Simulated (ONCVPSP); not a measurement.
# Pseudopotential generation for O: ONCV, LDA (Perdew-Wang 92)

Do these settings give a usable potential? It is generated, then checked for transferability, scattering, ghosts and hardness.

Method: ONCVPSP 4.0.1.1 (patched build), LDA (Perdew-Wang 92), scalar-relativistic.

**1. The atom and the settings**

The settings as typed:

```json
{"element": "oxygen (O, Z = 8)", "type": "optimised norm-conserving Vanderbilt (ONCV)", "frozen core": "[He]", "valence charge": "6", "reference configuration": "2s1 2p5", "partial waves": "2s: rc 0.80 bohr, ncon 4, nbas 9, qcut 8.7 1/bohr, 1 projector; 2p: rc 1.80 bohr, ncon 5, nbas 8, qcut 6 1/bohr, 2 projectors, debl 1.6 Ha; d scattering state at 0.13 Ha: rc 1.55 bohr, ncon 4, nbas 8, qcut 5.8 1/bohr, 2 projectors, debl 0.7 Ha", "local potential": "polynomial inside 0.70 bohr (lpopt 5, dvloc0 0 Ha)", "core correction": "not asked for"}
```

**2. The generation run**

The input, O.dat:

```
# ATOM AND REFERENCE CONFIGURATION
# atsym  z   nc   nv     iexc    psfile
  O 8.00    1    2  -001012      upf
#
#   n    l    f
    1    0    2.00
    2    0    1.00
    2    1    5.00
#
# PSEUDOPOTENTIAL AND OPTIMIZATION
# lmax
    2
#
#   l,   rc,      ep,       ncon, nbas, qcut
    0    0.80    0.00    4    9    8.70
    1    1.80    0.00    5    8    6.00
    2    1.55    0.13    4    8    5.80
#
# LOCAL POTENTIAL
# lloc, lpopt,  rc(5),   dvloc0
    4    5    0.70    0.00
#
# VANDERBILT-KLEINMAN-BYLANDER PROJECTORs
# l, nproj, debl
    0    1    3.60
    1    2    1.60
    2    2    0.70
#
# MODEL CORE CHARGE
# icmod, fcfact, rcfact
    0    0.00    0.00
#
# LOG DERIVATIVE ANALYSIS
# epsh1, epsh2, depsh
   -2.00    5.00    0.02
#
# OUTPUT GRID
# rlmax, drl
    6.00    0.01
#
# TEST CONFIGURATIONS
# ncnf
    4
# nvcnf
#   n    l    f
    2
    2    0    2.00
    2    1    4.00
#
    2
    2    0    2.00
    2    1    3.00
#
    2
    2    0    2.00
    2    1    2.00
#
    2
    2    0    2.00
    2    1    3.50
#
```

Started as:

```bash
$ oncvpsp.x < O.dat > O.out
```

The output, O.out (without the consistency checks and plot data):

```text
ONCVPSP  (Optimized Norm-Conservinng Vanderbilt PSeudopotential)
scalar-relativistic version 4.0.1.1, modified

#   n    l    f        energy (Ha)
    1    0    2.00    -1.8796405E+01
    2    0    1.00    -8.8977606E-01
    2    1    5.00    -3.5267033E-01

Reference configufation results
  iterations    23
  all-electron total energy (Ha)   -7.39903138D+01

Begin loop to  construct optimized pseudo wave functions
and semi-local pseudopoentials for all angular momenta

Calculating optimized projector #   1

 for l=   0

    Fraction of norm inside rc  0.274046
    Optimizing pswf for qcut=   8.70 a_B^-1,  ecut=  37.88 Ha
    Residual kinetic energy error=  1.08D-03 Ha

    Energy error per electron        Cutoff
         Ha          eV             Ha
         0.01000     0.27211       26.05
         0.00100     0.02721       38.69
         0.00010     0.00272      215.51
         0.00001     0.00027      365.39

   Wellstate for l =  1  n =  4
     eigenvalue =   1.2473
     asymptotic potential =   1.7473
     half-point radius =  4.5206

Calculating optimized projector #   1

 for l=   1

    Fraction of norm inside rc  0.812858
    Optimizing pswf for qcut=   6.00 a_B^-1,  ecut=  17.98 Ha
    Residual kinetic energy error=  2.54D-03 Ha

    Energy error per electron        Cutoff
         Ha          eV             Ha
         0.01000     0.27211       15.18
         0.00100     0.02721       28.44
         0.00010     0.00272       56.20
         0.00001     0.00027       64.35

Calculating optimized projector #   2

 for l=   1

    Fraction of norm inside rc  0.118195
    Optimizing pswf for qcut=   6.00 a_B^-1,  ecut=  17.98 Ha
    Residual kinetic energy error=  3.89D-03 Ha

    Energy error per electron        Cutoff
         Ha          eV             Ha
         0.01000     0.27211       15.69
         0.00100     0.02721       23.45
         0.00010     0.00272       63.73
         0.00001     0.00027       77.00

   Wellstate for l =  2  n =  3
     eigenvalue =   0.1300
     asymptotic potential =   0.6300
     half-point radius = 16.0132

   Wellstate for l =  2  n =  4
     eigenvalue =   0.8300
     asymptotic potential =   1.3300
     half-point radius =  6.2065

Calculating optimized projector #   1

 for l=   2

    Fraction of norm inside rc  0.000686
    Optimizing pswf for qcut=   5.80 a_B^-1,  ecut=  16.84 Ha
    Residual kinetic energy error=  4.10D-07 Ha

    Energy error per electron        Cutoff
         Ha          eV             Ha
         0.01000     0.27211        0.31
         0.00100     0.02721        0.94
         0.00010     0.00272        3.58
         0.00001     0.00027        9.12

Calculating optimized projector #   2

 for l=   2

    Fraction of norm inside rc  0.045847
    Optimizing pswf for qcut=   5.80 a_B^-1,  ecut=  16.84 Ha
    Residual kinetic energy error=  5.19D-05 Ha

    Energy error per electron        Cutoff
         Ha          eV             Ha
         0.01000     0.27211        4.08
         0.00100     0.02721        9.76
         0.00010     0.00272       15.32
         0.00001     0.00027       21.79

Construct Vanderbilt / Kleinmman-Bylander projectors

B matrix Hermiticity error, ll=   1
   1   2   -5.6681E-05

  Orthonormal projector coefficients -3.7257E+00 -2.8204E+00

B matrix Hermiticity error, ll=   2
   1   2    2.8388E-07

  Orthonormal projector coefficients -1.0874E+01 -6.5081E+00

Pseudoatom total energy  -14.807176

Diagnostic tests using Vanderbilt-Kleinman-Bylander pseudopotentials
  1 or more projectors used as specified by nproj input data

   l    rcore       rmatch      e in        delta e   norm test  slope test

   0   0.8037126   0.8281151  -0.8897761  -0.0000184   0.9999996   0.9999139

   1   1.8023046   1.8570265  -0.3526703  -0.0000011   1.0000348   1.0000408
   1   1.8023046   1.8570265   1.2473297   0.0000114   1.0000736   1.0000736

   2   1.5519534   1.5990740   0.1300000   0.0000060   1.0000274   1.0000274
   2   1.5519534   1.5990740   0.8300000   0.0000121   1.0000431   1.0000431

 Testing for bound ghosts
   n   l    E NL Schr. Eq   E Basis Diag.   E Cutoff

   1   0       -0.889794       -0.804178    403.06

   2   1       -0.352671       -0.351919     93.14

 Testing for highly-localized positive-energy ghosts
       l    <radius>/rc     E Basis Diag.   E Cutoff

Test configuration 0

   n   l     f        eae           eps        diff
   1   0  2.0000  -18.79640493
   2   0  1.0000   -0.88977606   -0.88979449   -1.84D-05
   2   1  5.0000   -0.35267033   -0.35267140   -1.06D-06

    Total energies and differences
      AE_ref= -7.39903138D+01  AE_tst= -7.39903138D+01  dif=  0.00D+00
      PS_ref= -1.48071762D+01  PS_tst= -1.48071762D+01  dif=  2.31D-14
      PSP excitation error= -2.31D-14

Test configuration 1

   n   l     f        eae           eps        diff
   1   0  2.0000  -18.77404474
   2   0  2.0000   -0.87292515   -0.87038530    2.54D-03
   2   1  4.0000   -0.33800406   -0.33477911    3.22D-03

    Total energies and differences
      AE_ref= -7.39903138D+01  AE_tst= -7.45263262D+01  dif= -5.36D-01
      PS_ref= -1.48071762D+01  PS_tst= -1.53435607D+01  dif= -5.36D-01
      PSP excitation error=  3.72D-04

Test configuration 2

   n   l     f        eae           eps        diff
   1   0  2.0000  -19.46682094
   2   0  2.0000   -1.44792827   -1.44048720    7.44D-03
   2   1  3.0000   -0.90366975   -0.88891951    1.48D-02

    Total energies and differences
      AE_ref= -7.39903138D+01  AE_tst= -7.39168521D+01  dif=  7.35D-02
      PS_ref= -1.48071762D+01  PS_tst= -1.47420240D+01  dif=  6.52D-02
      PSP excitation error=  8.31D-03

Test configuration 3

   n   l     f        eae           eps        diff
   1   0  2.0000  -20.35414580
   2   0  2.0000   -2.13229951   -2.11130700    2.10D-02
   2   1  2.0000   -1.59331328   -1.55018607    4.31D-02

    Total energies and differences
      AE_ref= -7.39903138D+01  AE_tst= -7.26779270D+01  dif=  1.31D+00
      PS_ref= -1.48071762D+01  PS_tst= -1.35302038D+01  dif=  1.28D+00
      PSP excitation error=  3.54D-02

Test configuration 4

   n   l     f        eae           eps        diff
   1   0  2.0000  -19.09462715
   2   0  2.0000   -1.14502938   -1.14074460    4.28D-03
   2   1  3.5000   -0.60385657   -0.59639938    7.46D-03

    Total energies and differences
      AE_ref= -7.39903138D+01  AE_tst= -7.42923811D+01  dif= -3.02D-01
      PS_ref= -1.48071762D+01  PS_tst= -1.51121689D+01  dif= -3.05D-01
      PSP excitation error=  2.93D-03
```

It took 2 s on 1 thread of Intel Xeon 6975P-C, shared host.

All-electron and pseudo partial waves u(r) = r·R(r), from the program's wave files:

```
r (bohr)    2s AE   2s PS   2p AE   2p PS
   0.090  -0.4181  0.0796  0.0874  0.0270
   0.180  -0.3036  0.1738  0.2536  0.1037
   0.270  -0.0239  0.2878  0.4235  0.2191
   0.360   0.2696  0.4241  0.5685  0.3583
   0.450   0.5190  0.5703  0.6805  0.5056
   0.540   0.7076  0.7103  0.7599  0.6468
   0.630   0.8370  0.8322  0.8108  0.7693
   0.720   0.9151  0.9145  0.8379  0.8628
   0.810   0.9521  0.9521  0.8463  0.9201
   0.900   0.9579  0.9579  0.8405  0.9388
   0.990   0.9408  0.9408  0.8241  0.9226
   1.080   0.9077  0.9077  0.8003  0.8812
   1.170   0.8639  0.8639  0.7713  0.8266
   1.260   0.8137  0.8137  0.7389  0.7701
   1.350   0.7600  0.7600  0.7046  0.7186
   1.440   0.7052  0.7052  0.6693  0.6740
   1.530   0.6507  0.6507  0.6338  0.6348
   1.620   0.5977  0.5977  0.5986  0.5987
   1.710   0.5469  0.5469  0.5642  0.5642
   1.800   0.4989  0.4989  0.5308  0.5308
   1.890   0.4538  0.4538  0.4987  0.4987
   1.980   0.4119  0.4119  0.4678  0.4678
   2.070   0.3730  0.3730  0.4384  0.4384
   2.160   0.3373  0.3373  0.4104  0.4104
   2.250   0.3044  0.3044  0.3839  0.3839
   2.340   0.2744  0.2744  0.3588  0.3588
```

**3. Transferability, from the output's test configurations**

The tests as a table, with energies relative to 2s1 2p5.

| valence configuration | charge | ΔE all-electron (eV) | error AE − PS (meV) |
| --- | --- | --- | --- |
| 2s2 2p4 | 0 | -14.586 | +10 |
| 2s2 2p3 | +1 | 1.999 | +226 |
| 2s2 2p2 | +2 | 35.711 | +963 |
| 2s2 2p3.5 | +0.5 | -8.220 | +80 |

**4. Logarithmic derivatives**

Taken from the files of the generation run. The phase is arctan(r·R′/R) of the radial function R, unwrapped, with energies in Ha. A pole is an energy at which the radial function vanishes at the test radius. The pseudo phase is shifted by a multiple of π to meet the all-electron one at the reference energy. Levels narrower than the energy grid can be missing from the poles. The last column is the largest difference on the grid between −0.5 and +0.5 Ha.

| channel | radius (bohr) | reference (Ha) | poles AE | poles PS | window around the reference with phases within 0.05 rad (Ha) | largest difference near zero (rad) |
| --- | --- | --- | --- | --- | --- | --- |
| s | 0.81 | -0.89 | none | none | the whole range | 0.002 |
| p | 1.82 | -0.35 | 0.04, 4.68 | 0.04, 4.58 | the whole range | 0.000 |
| d | 1.57 | 0.13 | 4.37 | 4.25 | below 5.0 | 0.000 |

Phases (rad) along the scan:

```
E (Ha)    s AE    s PS    p AE    p PS
 -1.98  -0.304  -0.307   1.153   1.153
 -1.62  -0.442  -0.443   1.068   1.067
 -1.26  -0.570  -0.570   0.905   0.904
 -0.90  -0.685  -0.685   0.476   0.475
 -0.54  -0.788  -0.788  -0.686  -0.687
 -0.18  -0.878  -0.879  -1.392  -1.392
  0.18  -0.957  -0.958  -1.659  -1.659
  0.54  -1.025  -1.028  -1.844  -1.844
  0.90  -1.085  -1.089  -2.064  -2.064
  1.26  -1.137  -1.143  -2.457  -2.457
  1.62  -1.183  -1.190  -3.221  -3.222
  1.98  -1.223  -1.232  -3.920  -3.921
  2.34  -1.260  -1.270  -4.248  -4.250
  2.70  -1.292  -1.305  -4.411  -4.414
  3.06  -1.321  -1.336  -4.508  -4.511
  3.42  -1.348  -1.365  -4.574  -4.578
  3.78  -1.372  -1.391  -4.622  -4.628
  4.14  -1.395  -1.416  -4.662  -4.668
  4.50  -1.415  -1.440  -4.696  -4.705
  4.86  -1.434  -1.462  -4.728  -4.739
```

**5. Convergence and ghost test**

Read off the output, the cutoffs (Ha) at which the residual kinetic energy of the hardest occupied pseudo-wave falls to 1 and 0.1 mHa per electron: 39 Ha and 216 Ha.

The program's own ghost test: no bound ghost flagged; no localised positive-energy state flagged.

Cutoff (Ha) at which the first wave of each channel reaches a given error (Ha per electron):

```
  error      s     p    d
1.0e-02   26.1  15.2  0.3
3.2e-03   32.3  17.5  0.5
1.0e-03   38.7  28.4  0.9
3.2e-04   74.9  50.1  1.8
1.0e-04  215.5  56.2  3.6
3.2e-05  334.2  61.0  6.1
1.0e-05  365.4  64.3  9.1
```

**6. Outcome**

| quantity | value |
| --- | --- |
| cutoffs for 1 and 0.1 mHa per electron, occupied waves | 39 Ha and 216 Ha |
| bound ghosts | none found |
| GHOST(+) flags | none at low energy |
| largest test error (AE − PS) | +963 meV, for 2s2 2p2 |
| largest phase difference near zero energy, channels read | 0.002 rad |

By total energies transferability is poor: the largest error is 963 meV on 35.7 eV, for 2s2 2p2. The potential is hard: the looser tolerance needs 39 Ha. The tighter tolerance needs 216 Ha, and converged work needs a cutoff nearer that. At the looser tolerance the 2s wave is the slowest; 2p needs 28 Ha. No bound ghost shows below the valence levels. Near zero energy the phases of the channels with partial waves agree within 0.002 rad.
